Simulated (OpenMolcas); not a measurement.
# A workflow on MoBr3O (MoOBr3), part 3 of 3

OpenMolcas 26.06. The steps go on from the part before.

### 5 The excited states at CASPT2[IPEA 0.5](1,5)/ANO-RCC-VDZP (DKH2, RICD fitting, casscf thresholds set, ipea shift 0.5 Eh, pt2 variant XMS, real shift 0.1 Eh) (run 9)

Contents of step9.inp:

```
&GATEWAY
COORD
5
angstrom
Mo       0.166560      -0.002350       0.276140
O       -0.097970      -0.017510       1.881310
Br       2.241340       0.009740      -0.805910
Br      -1.156260       1.795910      -0.659180
Br      -1.153670      -1.785790      -0.692360
BASIS=ANO-RCC-VDZP
GROUP=NoSym
RICD
&SEWARD
&RASSCF
FILEORB=$CurrDir/step2.RasOrb
SPIN=2
NACTEL=1 0 0
INACTIVE=77
RAS2=5
CIROOT=5 5 1
THRS=1e-10 0.0001 1e-05
ORBLISTING=NoCore
ORBAPPEAR=Compact
&CASPT2
XMULTISTATE=all
IPEA=0.5
SHIFT=0.1
```

Run with:

```sh
export MOLCAS_MEM=1860
pymolcas step9.inp > step9.log
```

What it wrote:

```text
--- Start Module: gateway ---

                                              &GATEWAY

                       available to each process: 1.9 GB of memory, 1 thread

++    Symmetry information:
      ---------------------

                    Character Table for C1

                             E
                    a        1  x, y, xy, Rz, z, xz, Ry, yz, Rx, I
--

++    Basis set information:
      ----------------------

      Basis set label: MO.ANO-RCC...6S5P3D1F.

      Electronic valence basis set:
      ------------------
      Associated Effective Charge  42.000000 au
      Associated Actual Charge     42.000000 au
      Nuclear Model: Point charge

      Shell  nPrim  nBasis  Cartesian Spherical Contaminant
         s      21       6        X
         p      18       5        X
         d      13       3                 X
         f       6       1                 X

      Basis set label: O.ANO-RCC...3S2P1D.

      Electronic valence basis set:
      ------------------
      Associated Effective Charge   8.000000 au
      Associated Actual Charge      8.000000 au
      Nuclear Model: Point charge

      Shell  nPrim  nBasis  Cartesian Spherical Contaminant
         s      14       3        X
         p       9       2        X
         d       4       1                 X

      Basis set label: BR.ANO-RCC...5S4P2D.

      Electronic valence basis set:
      ------------------
      Associated Effective Charge  35.000000 au
      Associated Actual Charge     35.000000 au
      Nuclear Model: Point charge

      Shell  nPrim  nBasis  Cartesian Spherical Contaminant
         s      20       5        X
         p      17       4        X
         d      11       2                 X
--

++    Molecular structure info:
      -------------------------

                    ************************************************
                    **** Cartesian Coordinates / bohr, angstrom ****
                    ************************************************

     Center  Label                x              y              z                     x              y              z
        1      MO1              0.314753      -0.004441       0.521829              0.166560      -0.002350       0.276140
        2      O2              -0.185136      -0.033089       3.555161             -0.097970      -0.017510       1.881310
        3      BR3              4.235519       0.018406      -1.522949              2.241340       0.009740      -0.805910
        4      BR4             -2.185015       3.393778      -1.245670             -1.156260       1.795910      -0.659180
        5      BR5             -2.180120      -3.374654      -1.308371             -1.153670      -1.785790      -0.692360

                    ***************************************
                    *    InterNuclear Distances / bohr    *
                    ***************************************

               1 MO1           2 O2            3 BR3           4 BR4           5 BR5
    1 MO1      0.000000
    2 O2       3.074380        0.000000
    3 BR3      4.421996        6.732908        0.000000
    4 BR4      4.573924        6.228234        7.259013        0.000000
    5 BR5      4.575190        6.228961        7.260807        6.768724        0.000000

                    *******************************************
                    *    InterNuclear Distances / angstrom    *
                    *******************************************

               1 MO1           2 O2            3 BR3           4 BR4           5 BR5
    1 MO1      0.000000
    2 O2       1.626892        0.000000
    3 BR3      2.340019        3.562901        0.000000
    4 BR4      2.420416        3.295840        3.841304        0.000000
    5 BR5      2.421086        3.296224        3.842254        3.581855        0.000000
--

            Nuclear Potential Energy           1734.34851058 au

--- Stop Module: gateway /rc=_RC_ALL_IS_WELL_ ---
--- Module gateway spent 6 seconds ---

--- Start Module: seward ---

                                              &SEWARD

                       available to each process: 1.9 GB of memory, 1 thread

               SEWARD will generate:
                  Multipole Moment integrals up to order  2
                  Kinetic Energy integrals
                  Nuclear Attraction integrals (point charge)
                  One-Electron Hamiltonian integrals
                  Velocity integrals
                  Relativistic Douglas-Kroll-Hess integrals:
                    - Parametrization         : EXP
                    - DKH order of Hamiltonian: 2
                    - DKH order of Properties : 0
                         - multipole moment operators
                         - electric potential operators
                         - contact operators
                  Orbital angular momentum around (  0.0503   0.0057  -0.6097 )
                  Velocity quadrupole around (  0.0503   0.0057  -0.6097 )
                  Atomic mean-field integrals
                  RI decomposed two-electron repulsion integrals stored Cholesky style
                   - acCD auxiliary basis
                   - CD Threshold:   1.00E-04

                   Integrals are discarded if absolute value <: 1.00E-14
                   Integral cutoff threshold is set to       <: 1.00E-16

            Nuclear Potential Energy           1734.34851058 au

      Basis set specifications :
      Symmetry species         a
      Basis functions          138

--- Stop Module: seward /rc=_RC_ALL_IS_WELL_ ---
--- Module seward spent 11 seconds ---

--- Start Module: rasscf ---

                                              &RASSCF

[... 57 lines left out ...]
      weights                                0.200 0.200 0.200 0.200 0.200
[... 38 lines left out ...]
      Convergence after  9 iterations
[... 10 lines left out ...]
      printout of CI-coefficients larger than  0.05 for root  1
[... 1 line left out ...]
      conf/sym  11111     Coeff  Weight
[... 7 lines left out ...]
      energy=  -11933.670079
[... 5 lines left out ...]
      printout of CI-coefficients larger than  0.05 for root  3
[... 1 line left out ...]
      conf/sym  11111     Coeff  Weight
[... 6 lines left out ...]
      energy=  -11933.597609
[... 7 lines left out ...]
      printout of CI-coefficients larger than  0.05 for root  5
[... 1 line left out ...]
      conf/sym  11111     Coeff  Weight
[... 7 lines left out ...]
      Natural orbitals and occupation numbers for root  2
[... 5 lines left out ...]
      Natural orbitals and occupation numbers for root  4
[... 6 lines left out ...]
      *                                                    Final results                                                     *
[... 6 lines left out ...]
      RASSCF energy for state  5                 -11933.55686799
[... 12 lines left out ...]
::    RASSCF root number  1 Total energy: -11933.69409610
[... 1 line left out ...]
::    RASSCF root number  3 Total energy: -11933.61212045
[... 1 line left out ...]
::    RASSCF root number  5 Total energy: -11933.55686799
[... 111 lines left out ...]
      Dipole Moment (debye):
[... 156 lines left out ...]
      Dipole Moment (debye):
[... 156 lines left out ...]
      Dipole Moment (debye):
[... 158 lines left out ...]
      Dipole Moment (debye):
[... 157 lines left out ...]
      Dipole Moment (debye):
[... 130 lines left out ...]
      Natural orbitals for root   2 are written to the RASORB.2 file
[... 1 line left out ...]
      Natural orbitals for root   4 are written to the RASORB.4 file
[... 1 line left out ...]
      Spin density orbitals for root   1 are written to the SPDORB.1 file
[... 1 line left out ...]
      Spin density orbitals for root   3 are written to the SPDORB.3 file
[... 1 line left out ...]
      Spin density orbitals for root   5 are written to the SPDORB.5 file
[... 90 lines left out ...]
 Compute H0 matrices for state    1
[... 25 lines left out ...]
      Reference energy:      -11933.6940961016
[... 5 lines left out ...]
      Reference weight:           0.70693
[... 44 lines left out ...]
  FINAL CASPT2 RESULT:
[... 5 lines left out ...]
      Total energy:          -11934.6973869466
[... 22 lines left out ...]
 Compute H0 matrices for state    3
[... 26 lines left out ...]
      Reference energy:      -11933.6121204459
[... 5 lines left out ...]
      Reference weight:           0.71484
[... 45 lines left out ...]
  FINAL CASPT2 RESULT:
[... 5 lines left out ...]
      Total energy:          -11934.6076472816
[... 22 lines left out ...]
 Compute H0 matrices for state    5
[... 24 lines left out ...]
  FINAL CASPT2 RESULT:

      Reference energy:      -11933.5568679929
      E2 (Non-variational):      -0.9802893311
      Shift correction:          -0.0410929291
      E2 (Variational):          -1.0213822602
      Total energy:          -11934.5782502531
      Residual norm:              0.0000001527
      Reference weight:           0.70875

      Contributions to the CASPT2 correlation energy
      Active & Virtual Only:          0.0000000003
      One Inactive Excited:          -0.0728306379
      Two Inactive Excited:          -0.9074586935

++ Denominators, etc.
--------------------------------------------------------------------------------------------------------------
 Report on small energy denominators, large coefficients, and large energy contributions.
CASE  SYMM ACTIVE-MIX  NON-ACTIVE INDICES          DENOMINATOR     RHS VALUE       COEFFICIENT     CONTRIBUTION
VJTIP    1  Mu1.0014  In1.067 In1.066               1.55008070     -0.05418743      0.03178705     -0.00172246
VJTIP    1  Mu1.0010  In1.067 In1.067               1.26325369     -0.09568453      0.06950671     -0.00665072
VJTIP    1  Mu1.0013  In1.068 In1.066               1.52666442     -0.05763521      0.03435952     -0.00198032
[... 26 lines of this table left out ...]
VJAIM    1  Mu1.0003  Se1.097 In1.068 In1.066       1.78729169      0.04917093     -0.02522486     -0.00124033
--

   (Skipping property calculation,
    use PROP keyword to activate)
--

  Total CASPT2 energies:

  State-specific CASPT2 energies obtained using
  rotated states do not have a well-defined physical
  meaning, however they can be extracted from the
  diagonal of the effective Hamiltonian.

++ Multi-State CASPT2 section:
********************************************************************************
  MULTI-STATE CASPT2 SECTION
--------------------------------------------------------------------------------

  Output diagonal energies have been shifted. Add    11934.000000000000

  Effective Hamiltonian matrix (Symmetric):

                1               2               3               4               5
   1    -23868.72784505
   2        -0.00000873 -23868.69609893
   3        -0.00000685      0.00546897 -23868.62081255
   4         0.00339818      0.00000508      0.00000262 -23868.60804506
   5         0.00148074      0.00000201     -0.00000573     -0.00104431 -23868.57838798

       Total XMS-CASPT2 energies:
::    XMS-CASPT2 Root  1     Total energy: -11934.72795661
::    XMS-CASPT2 Root  2     Total energy: -11934.69649413
::    XMS-CASPT2 Root  3     Total energy: -11934.62041735
::    XMS-CASPT2 Root  4     Total energy: -11934.60798265
::    XMS-CASPT2 Root  5     Total energy: -11934.57833884

       Eigenvectors:
            0.99954523     -0.00026756     -0.00007434      0.02874047      0.00912322
            0.00027030      0.99739918      0.07207501      0.00006815      0.00000856
            0.00005031     -0.07207504      0.99739918      0.00020298     -0.00013720
           -0.02841410     -0.00004511     -0.00020982      0.99901478     -0.03408899
           -0.01009396     -0.00001754      0.00012983      0.03381429      0.99937715

       In terms of the input states:
            0.99905184      0.00000143      0.00003486     -0.04246750     -0.00958822
           -0.00000384      0.99699887     -0.07741608     -0.00011524     -0.00002277
           -0.00003608      0.07741608      0.99699887     -0.00002885      0.00000434
            0.04256330      0.00011753      0.00002128      0.99904353      0.01001871
            0.00915358      0.00002120     -0.00000597     -0.01041732      0.99990384

--

  THE ORIGINAL CI ARRAYS ARE NOW MIXED AS LINEAR
  COMBINATIONS, GIVEN BY THE EIGENVECTORS.
  A NEW JOBIPH FILE NAMED 'JOBMIX' IS PREPARED.
********************************************************************************

++ Mixed CI coefficients:
  The CI coefficients for the MIXED state nr.   1
--------------------------------------------------------------------------------
 CI COEFFICIENTS LARGER THAN  5.00E-02
  Occupation of active orbitals, and spin coupling
  of open shells. (u,d: Spin up or down).
  SGUGA info is (Midvert:IsyUp:UpperWalk/LowerWalk)
        Conf  SGUGA info        Occupation    Coefficient         Weight
           1  ( 1:1:   1/   1)   u0000          -0.539390       0.290941
           2  ( 1:1:   1/   2)   0u000           0.062316       0.003883
           3  ( 2:1:   1/   1)   00u00           0.171322       0.029351
           4  ( 2:1:   2/   1)   000u0           0.767035       0.588343
           5  ( 2:1:   3/   1)   0000u           0.295772       0.087481

  The CI coefficients for the MIXED state nr.   2
--------------------------------------------------------------------------------
 CI COEFFICIENTS LARGER THAN  5.00E-02
  Occupation of active orbitals, and spin coupling
  of open shells. (u,d: Spin up or down).
  SGUGA info is (Midvert:IsyUp:UpperWalk/LowerWalk)
        Conf  SGUGA info        Occupation    Coefficient         Weight
           1  ( 1:1:   1/   1)   u0000           0.116583       0.013592
           2  ( 1:1:   1/   2)   0u000           0.992920       0.985890

  The CI coefficients for the MIXED state nr.   3
--------------------------------------------------------------------------------
 CI COEFFICIENTS LARGER THAN  5.00E-02
  Occupation of active orbitals, and spin coupling
  of open shells. (u,d: Spin up or down).
  SGUGA info is (Midvert:IsyUp:UpperWalk/LowerWalk)
        Conf  SGUGA info        Occupation    Coefficient         Weight
           3  ( 2:1:   1/   1)   00u00           0.983000       0.966288
           4  ( 2:1:   2/   1)   000u0          -0.146377       0.021426
           5  ( 2:1:   3/   1)   0000u          -0.095911       0.009199

  The CI coefficients for the MIXED state nr.   4
--------------------------------------------------------------------------------
 CI COEFFICIENTS LARGER THAN  5.00E-02
  Occupation of active orbitals, and spin coupling
  of open shells. (u,d: Spin up or down).
  SGUGA info is (Midvert:IsyUp:UpperWalk/LowerWalk)
        Conf  SGUGA info        Occupation    Coefficient         Weight
           1  ( 1:1:   1/   1)   u0000           0.813446       0.661695
           2  ( 1:1:   1/   2)   0u000          -0.096346       0.009283
           3  ( 2:1:   1/   1)   00u00           0.057433       0.003299
           4  ( 2:1:   2/   1)   000u0           0.416611       0.173565
           5  ( 2:1:   3/   1)   0000u           0.390076       0.152160

  The CI coefficients for the MIXED state nr.   5
--------------------------------------------------------------------------------
 CI COEFFICIENTS LARGER THAN  5.00E-02
  Occupation of active orbitals, and spin coupling
  of open shells. (u,d: Spin up or down).
  SGUGA info is (Midvert:IsyUp:UpperWalk/LowerWalk)
        Conf  SGUGA info        Occupation    Coefficient         Weight
           1  ( 1:1:   1/   1)   u0000          -0.177311       0.031439
           4  ( 2:1:   2/   1)   000u0          -0.465444       0.216638
           5  ( 2:1:   3/   1)   0000u           0.866683       0.751140

--

--- Stop Module: caspt2 /rc=_RC_ALL_IS_WELL_ ---
--- Module caspt2 spent 18 seconds ---

.##################.
.# Happy landing! #.
.##################.

    Timing: Wall=55.07 User=52.14 System=2.78
```

It took 56 s on 1 thread of Arm Neoverse V2, shared host; peak memory 0.32 GiB.

The roots found:

```tsv
excited state	energy (eV)
1	0.856
2	2.926
3	3.265
4	4.071
```

### 6 Overview of the runs

```tsv
run	level	integral approximation	task	energy (Eh)	dipole moment (D) of the reference	wall time
1	ROHF/ANO-RCC-MB (DKH2)	none	energy	-11933.505866	1.50	45 s
2	CASSCF(1,5)/ANO-RCC-VDZP (DKH2, RICD fitting, 5 states averaged)	RICD	excited	-11933.694096	1.67	87 s
3	CASSCF(1,5)/ANO-RCC-VDZP (DKH2, RICD fitting, multiplet size 2, 5 states averaged)	RICD	magnetism	-11933.694096	–	32 s
4	CASPT2(1,5)/ANO-RCC-VDZP (DKH2, RICD fitting, ipea shift 0.25 Eh, multiplet size 2, pt2 variant MS, 5 states averaged)	RICD	magnetism	-11934.720745	–	58 s
5	SC-NEVPT2(1,5)/ANO-RCC-VDZP (DKH2, RICD fitting, pt2 variant QD-SC-NEVPT2, 5 states averaged)	RICD	excited	-11934.696259	1.67	55 s
6	MC-PDFT[ftBLYP](1,5)/ANO-RCC-VDZP (DKH2, RICD fitting, 5 states averaged)	RICD	excited	-11943.623705	1.67	43 s
7	CASPT2(1,5)/ANO-RCC-VDZP (DKH2, RICD fitting, ipea shift 0.25 Eh, pt2 variant SS)	RICD	energy	-11934.709027	1.74	47 s
8	SC-NEVPT2(1,5)/ANO-RCC-VDZP (DKH2, RICD fitting, pt2 variant SC-NEVPT2)	RICD	energy	-11934.680943	1.74	47 s
9	CASPT2[IPEA 0.5](1,5)/ANO-RCC-VDZP (DKH2, RICD fitting, casscf thresholds set, ipea shift 0.5 Eh, pt2 variant XMS, real shift 0.1 Eh)	RICD	excited	-11934.727957	1.67	56 s
```

### 7 What came out

The summary covers parts 1 to 3.

```
                                                                                    quantity            value
                  run 9, CASPT2[IPEA 0.5](1,5)/ANO-RCC-VDZP: energy of the lowest of 5 roots  -11934.72796 Eh
                   run 9, CASPT2[IPEA 0.5](1,5)/ANO-RCC-VDZP: dipole moment (CASSCF density)           1.67 D
run 9, CASPT2[IPEA 0.5](1,5)/ANO-RCC-VDZP: lowest excitation energy within this active space          0.86 eV
```

In run 1 the basis is minimal, so the values are rough. All runs together took 7.8 min, the longest 87 s.
